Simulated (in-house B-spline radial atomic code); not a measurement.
# Lr⁹⁹⁺: starting-point dependence of G0W0 and RPA

Aim: see how far the highest quasi-particle level and the RPA correlation energy of Lr⁹⁹⁺ depend on the orbitals that they are built on.

The numbers are computed with an in-house B-spline radial atomic code, version 1 (RPA, second order, AC-SOSEX and G0W0 (contour deformation) on a non-relativistic mean field, all electrons; no spin-orbit coupling, Breit or QED terms), except any that are marked as measured or tabulated.

## (1) The system

- element: lawrencium (Z = 103)
- charge: +99
- electrons: 4
- configuration: [He] 2s2
- next ion, run as well: [He] 2s1
- Hamiltonian: non-relativistic, point nucleus
- starts: Hartree-Fock, PBE, B3LYP, SCAN, r2SCAN0

Outer shells as boxes (Hund's rule):

Lr99+
```
[He] core
2s [↑↓]
```

## (2) The run with the Hartree-Fock start

Settings, as recorded:

```ini
Z = 103
electrons = 4.0
configuration = [He] 2s2
hamiltonian = nr
method = hf
lmax = 9
spin_polarised = False
box_radius = 1.26
intervals = 46
```

Started as:

```
python run_gw.py task.json out
```

task.json lists these runs, among others, and the program works through them in turn.

From the run's result record (rounded, not every field):

```text
status: converged
energies [hartree]:
  mean_field: -13100.24368
  exx_total: -13100.24368
  exchange: -83.79239626
  rpa: -1.1226181
  rpa_summed: -1.1223222
  direct_second_order: -1.3816445
  second_order_exchange: 0.68666116
  sosex: 0.55743895
rpa_by_multipole [hartree]: [-0.0314721, -1.05693, -0.0233668, -0.00613519, -0.00227891, -0.00102945, -0.000528211, -0.000296209, -0.000176693, -0.000109556]
polarisability [bohr^3: independent particles, RPA]: [0.000165412, 0.000107242]
gap [hartree]: 21.75409
levels [hartree]:
  - {"name": "2s", "occ": 1, "e": -1270.123, "sx": -17.45839, "vxc": -17.45839, "sc": -0.8878531, "z": 0.982833, "qp": -1271.011, "tail": -0.0001820658}
  - {"name": "1s", "occ": 1, "e": -5199.9, "sx": -66.33401, "vxc": -66.33401, "sc": 0.1556975, "z": 0.9998045, "qp": -5199.744, "tail": -0.0001268587}
  - {"name": "2p", "occ": 0, "e": -1248.369, "sx": -4.671683, "vxc": -4.671683, "sc": 0.1886861, "z": 0.9939698, "qp": -1248.18, "tail": -0.0002255505}
ion_energies [hartree]:
  mean_field: -11830.13127
  exx_total: -11830.13127
  exchange: -74.00403745
  rpa: -0.39619915
  rpa_summed: -0.39604303
  direct_second_order: -0.43760882
  second_order_exchange: 0.38463899
  sosex: 0.3436131
```

Wall time 1 s (1 thread of Arm Neoverse V1, shared host); peak memory 0.14 GiB.

In the record, exx_total is the Hartree-Fock functional on the start's orbitals, rpa_summed the RPA energy up to lmax and rpa the same with the tail beyond it, gap the smallest same-spin excitation energy of the start. For a level, e is the start's value, sx and sc the exchange and correlation self-energies, vxc the start's own term, z the quasi-particle weight, and qp = e + sx − vxc + sc + tail. Deeper levels of weight under 0.85 meet poles of the self-energy and are not shown.

The 2s level moves from -34561.8 to -34586.0 eV (weight 0.98).

The largest part of the RPA energy comes from multipole 1 (94 % of the sum).

## (3) The run with the PBE start

The settings differ from step 2 so:

```diff
@@ -4,3 +4,3 @@
 hamiltonian = nr
-method = hf
+method = pbe,pbe
 lmax = 9
```

From the record:

```text
status: converged
energies [hartree]:
  mean_field: -13099.61541
  exx_total: -13100.24094
  exchange: -83.78100488
  rpa: -2.073171
  rpa_summed: -2.0728749
  direct_second_order: -3.2874685
  second_order_exchange: 1.6395278
  sosex: 1.032984
rpa_by_multipole [hartree]: [-0.0316832, -2.00703, -0.0235694, -0.00616186, -0.00228495, -0.00103122, -0.000528824, -0.000296442, -0.000176793, -0.000109608]
polarisability [bohr^3: independent particles, RPA]: [0.000415522, 0.000174124]
gap [hartree]: 8.541985
levels [hartree]:
  - {"name": "2s", "occ": 1, "e": -1264.559, "sx": -17.47393, "vxc": -11.91021, "sc": -1.230092, "z": 0.9593471, "qp": -1271.353, "tail": -0.0001776922}
  - {"name": "1s", "occ": 1, "e": -5174.711, "sx": -66.30708, "vxc": -41.1214, "sc": 0.1632318, "z": 0.9997894, "qp": -5199.733, "tail": -0.0001287374}
  - {"name": "2p", "occ": 0, "e": -1256.017, "sx": -4.682823, "vxc": -12.34419, "sc": 0.2873711, "z": 0.9870467, "qp": -1248.069, "tail": -0.000188145}
ion_energies [hartree]:
  mean_field: -11829.15178
  exx_total: -11830.1291
  exchange: -73.99194621
  rpa: -0.77304184
  rpa_summed: -0.77288577
  direct_second_order: -1.0250447
  second_order_exchange: 0.97178957
  sosex: 0.72052
```

It took 1 s on 1 thread of Arm Neoverse V1, shared host; peak memory 0.14 GiB.

Highest level 2s: -34410.4 eV in the start, -34595.3 eV after G0W0, weight 0.96.

## (4) The run with the B3LYP start

The settings differ from step 3 so:

```diff
@@ -4,3 +4,3 @@
 hamiltonian = nr
-method = pbe,pbe
+method = b3lyp
 lmax = 9
```

From the record:

```text
status: converged
energies [hartree]:
  mean_field: -13099.61994
  exx_total: -13100.24198
  exchange: -83.78292849
  rpa: -1.7538029
  rpa_summed: -1.7535069
  direct_second_order: -2.5439985
  second_order_exchange: 1.267805
  sosex: 0.87320343
rpa_by_multipole [hartree]: [-0.0316385, -1.68776, -0.0235293, -0.00615658, -0.00228365, -0.00103073, -0.000528586, -0.000296307, -0.000176718, -0.000109571]
polarisability [bohr^3: independent particles, RPA]: [0.000317914, 0.000154554]
gap [hartree]: 11.19575
levels [hartree]:
  - {"name": "2s", "occ": 1, "e": -1265.694, "sx": -17.47102, "vxc": -13.04182, "sc": -1.1535, "z": 0.9666619, "qp": -1271.277, "tail": -0.0002631156}
  - {"name": "1s", "occ": 1, "e": -5179.703, "sx": -66.31191, "vxc": -46.1169, "sc": 0.1612947, "z": 0.9997927, "qp": -5199.736, "tail": -0.0001307406}
  - {"name": "2p", "occ": 0, "e": -1254.498, "sx": -4.680628, "vxc": -10.81817, "sc": 0.2665159, "z": 0.9891027, "qp": -1248.094, "tail": -0.0002106279}
ion_energies [hartree]:
  mean_field: -11829.30219
  exx_total: -11830.13005
  exchange: -73.99455049
  rpa: -0.63273714
  rpa_summed: -0.63258094
  direct_second_order: -0.78136499
  second_order_exchange: 0.72816795
  sosex: 0.5801415
```

Run time: 1 s. Hardware: 1 thread of Arm Neoverse V1, shared host; peak memory 0.14 GiB.

The 2s level moves from -34441.3 to -34593.2 eV (weight 0.97).

## (5) The run with the SCAN start

The settings differ from step 4 so:

```diff
@@ -4,3 +4,3 @@
 hamiltonian = nr
-method = b3lyp
+method = scan,scan
 lmax = 9
```

From the record:

```text
status: converged
energies [hartree]:
  mean_field: -13099.96638
  exx_total: -13100.24254
  exchange: -83.78747834
  rpa: -1.9123294
  rpa_summed: -1.9120338
  direct_second_order: -2.897764
  second_order_exchange: 1.4446858
  sosex: 0.95251805
rpa_by_multipole [hartree]: [-0.0316237, -1.84631, -0.0235293, -0.00615166, -0.00228118, -0.00102956, -0.000527995, -0.000295988, -0.00017652, -0.00010943]
polarisability [bohr^3: independent particles, RPA]: [0.000364669, 0.000164739]
gap [hartree]: 9.756984
levels [hartree]:
  - {"name": "2s", "occ": 1, "e": -1264.96, "sx": -17.46751, "vxc": -12.30376, "sc": -1.191213, "z": 0.9631991, "qp": -1271.315, "tail": -0.0001776899}
  - {"name": "1s", "occ": 1, "e": -5177.491, "sx": -66.31997, "vxc": -43.90857, "sc": 0.1617134, "z": 0.9997911, "qp": -5199.74, "tail": -0.0001268138}
  - {"name": "2p", "occ": 0, "e": -1255.203, "sx": -4.67938, "vxc": -11.51886, "sc": 0.2801136, "z": 0.9879489, "qp": -1248.084, "tail": -0.0001998848}
ion_energies [hartree]:
  mean_field: -11829.99585
  exx_total: -11830.13053
  exchange: -73.99963976
  rpa: -0.70021759
  rpa_summed: -0.70006164
  direct_second_order: -0.89443124
  second_order_exchange: 0.84122402
  sosex: 0.64767373
```

It took 1.1 s on 1 thread of Arm Neoverse V1, shared host; peak memory 0.14 GiB.

Highest level 2s: -34421.3 eV in the start, -34594.2 eV after G0W0, weight 0.96.

## (6) The run with the r2SCAN0 start

The settings differ from step 5 so:

```diff
@@ -4,3 +4,3 @@
 hamiltonian = nr
-method = scan,scan
+method = r2scan0
 lmax = 9
```

From the record:

```text
status: converged
energies [hartree]:
  mean_field: -13100.00195
  exx_total: -13100.24303
  exchange: -83.78834577
  rpa: -1.6101809
  rpa_summed: -1.6098852
  direct_second_order: -2.2469098
  second_order_exchange: 1.1192701
  sosex: 0.80135309
rpa_by_multipole [hartree]: [-0.0315847, -1.54425, -0.0234874, -0.00614717, -0.0022804, -0.00102938, -0.000527939, -0.000295968, -0.000176517, -0.000109438]
polarisability [bohr^3: independent particles, RPA]: [0.000279141, 0.000144978]
gap [hartree]: 12.78409
levels [hartree]:
  - {"name": "2s", "occ": 1, "e": -1266.226, "sx": -17.46474, "vxc": -13.56686, "sc": -1.103564, "z": 0.9704261, "qp": -1271.227, "tail": -0.0002307515}
  - {"name": "1s", "occ": 1, "e": -5183.092, "sx": -66.3236, "vxc": -49.51322, "sc": 0.1600035, "z": 0.9997951, "qp": -5199.743, "tail": -0.0001286178}
  - {"name": "2p", "occ": 0, "e": -1253.442, "sx": -4.677285, "vxc": -9.752344, "sc": 0.2553634, "z": 0.9900516, "qp": -1248.111, "tail": -0.0002167892}
ion_energies [hartree]:
  mean_field: -11830.01287
  exx_total: -11830.13085
  exchange: -74.00050825
  rpa: -0.57498331
  rpa_summed: -0.57482738
  direct_second_order: -0.69023888
  second_order_exchange: 0.63709471
  sosex: 0.52238649
```

Run time: 1.1 s. Hardware: 1 thread of Arm Neoverse V1, shared host; peak memory 0.14 GiB.

Highest level 2s: -34455.8 eV in the start, -34591.9 eV after G0W0, weight 0.97.

## (7) All runs in one table

```csv
start,level,mean field (eV),G0W0 (eV),weight,RPA (hartree),RPA+SOSEX (hartree),"α, direct RPA (bohr³)",time,miss (eV)
Hartree-Fock,2s,-34561.8,-34586.0,0.983,-1.12262,-0.56518,0.0001072,1 s,-8614
PBE,2s,-34410.4,-34595.3,0.959,-2.07317,-1.04019,0.0001741,1 s,-8605
B3LYP,2s,-34441.3,-34593.2,0.967,-1.75380,-0.88060,0.0001546,1 s,-8607
SCAN,2s,-34421.3,-34594.2,0.963,-1.91233,-0.95981,0.0001647,1.1 s,-8606
r2SCAN0,2s,-34455.8,-34591.9,0.970,-1.61018,-0.80883,0.0001450,1.1 s,-8608
```

The miss is the G0W0 removal energy (the level with its sign changed) less the tabulated theoretical ionisation energy, 43200 ± 500 eV. Times are single runs on a shared host.

Energy to remove one electron as a difference of total energies (eV), each species on its own start:

```csv
start,mean field,HF functional,RPA,RPA+SOSEX,second order
Hartree-Fock,34562,34562,34581,34575,34579
PBE,34571,34562,34597,34588,34605
B3LYP,34567,34562,34592,34584,34595
SCAN,34558,34562,34594,34586,34600
r2SCAN0,34558,34562,34590,34582,34591
```

## (8) Results

```
                                          quantity                                                               value
   highest level, mean field (range over the runs)                                             -34561.8 to -34410.4 eV
         highest level, G0W0 (range over the runs)                                             -34595.3 to -34586.0 eV
                            RPA correlation energy                                            -2.073 to -1.123 hartree
                                         RPA+SOSEX                                          -1.0402 to -0.5652 hartree
tabulated theoretical ionisation energy (2s shell)  43200 ± 500 eV (NIST Atomic Spectra Database, ionization energies)
               G0W0 removal energy less that value                                                   -8614 to -8605 eV
```

In words: Across the starts the mean-field level varies by 151 eV and the G0W0 level by 9.3 eV (6.2 % as much). Semilocal starts leave the level too high; G0W0 lowers it by 173 to 185 eV. The RPA energy is largest in size on PBE and smallest on Hartree-Fock, 46 % apart; over the runs it loosely follows the gap of the start, as smaller excitation energies give more correlation. All runs miss the tabulated theoretical ionisation energy, 43200 ± 500 eV, by about -8607 eV (-20 %), far more than they differ among themselves. Relativity, left out here, binds an s electron more tightly: it works in the direction of closing this gap. Read as a removal energy, the bare PBE level is off by -8790 eV (-20 %) and the nearest bare level, Hartree-Fock's, by -8638 eV. As differences of total energies the mean miss over the starts is 8637 eV for mean field, 8609 eV for RPA, 8617 eV for RPA+SOSEX. The reference's uncertainty exceeds the spread between them. For so heavy an element the non-relativistic levels are a model, not the real atom's.
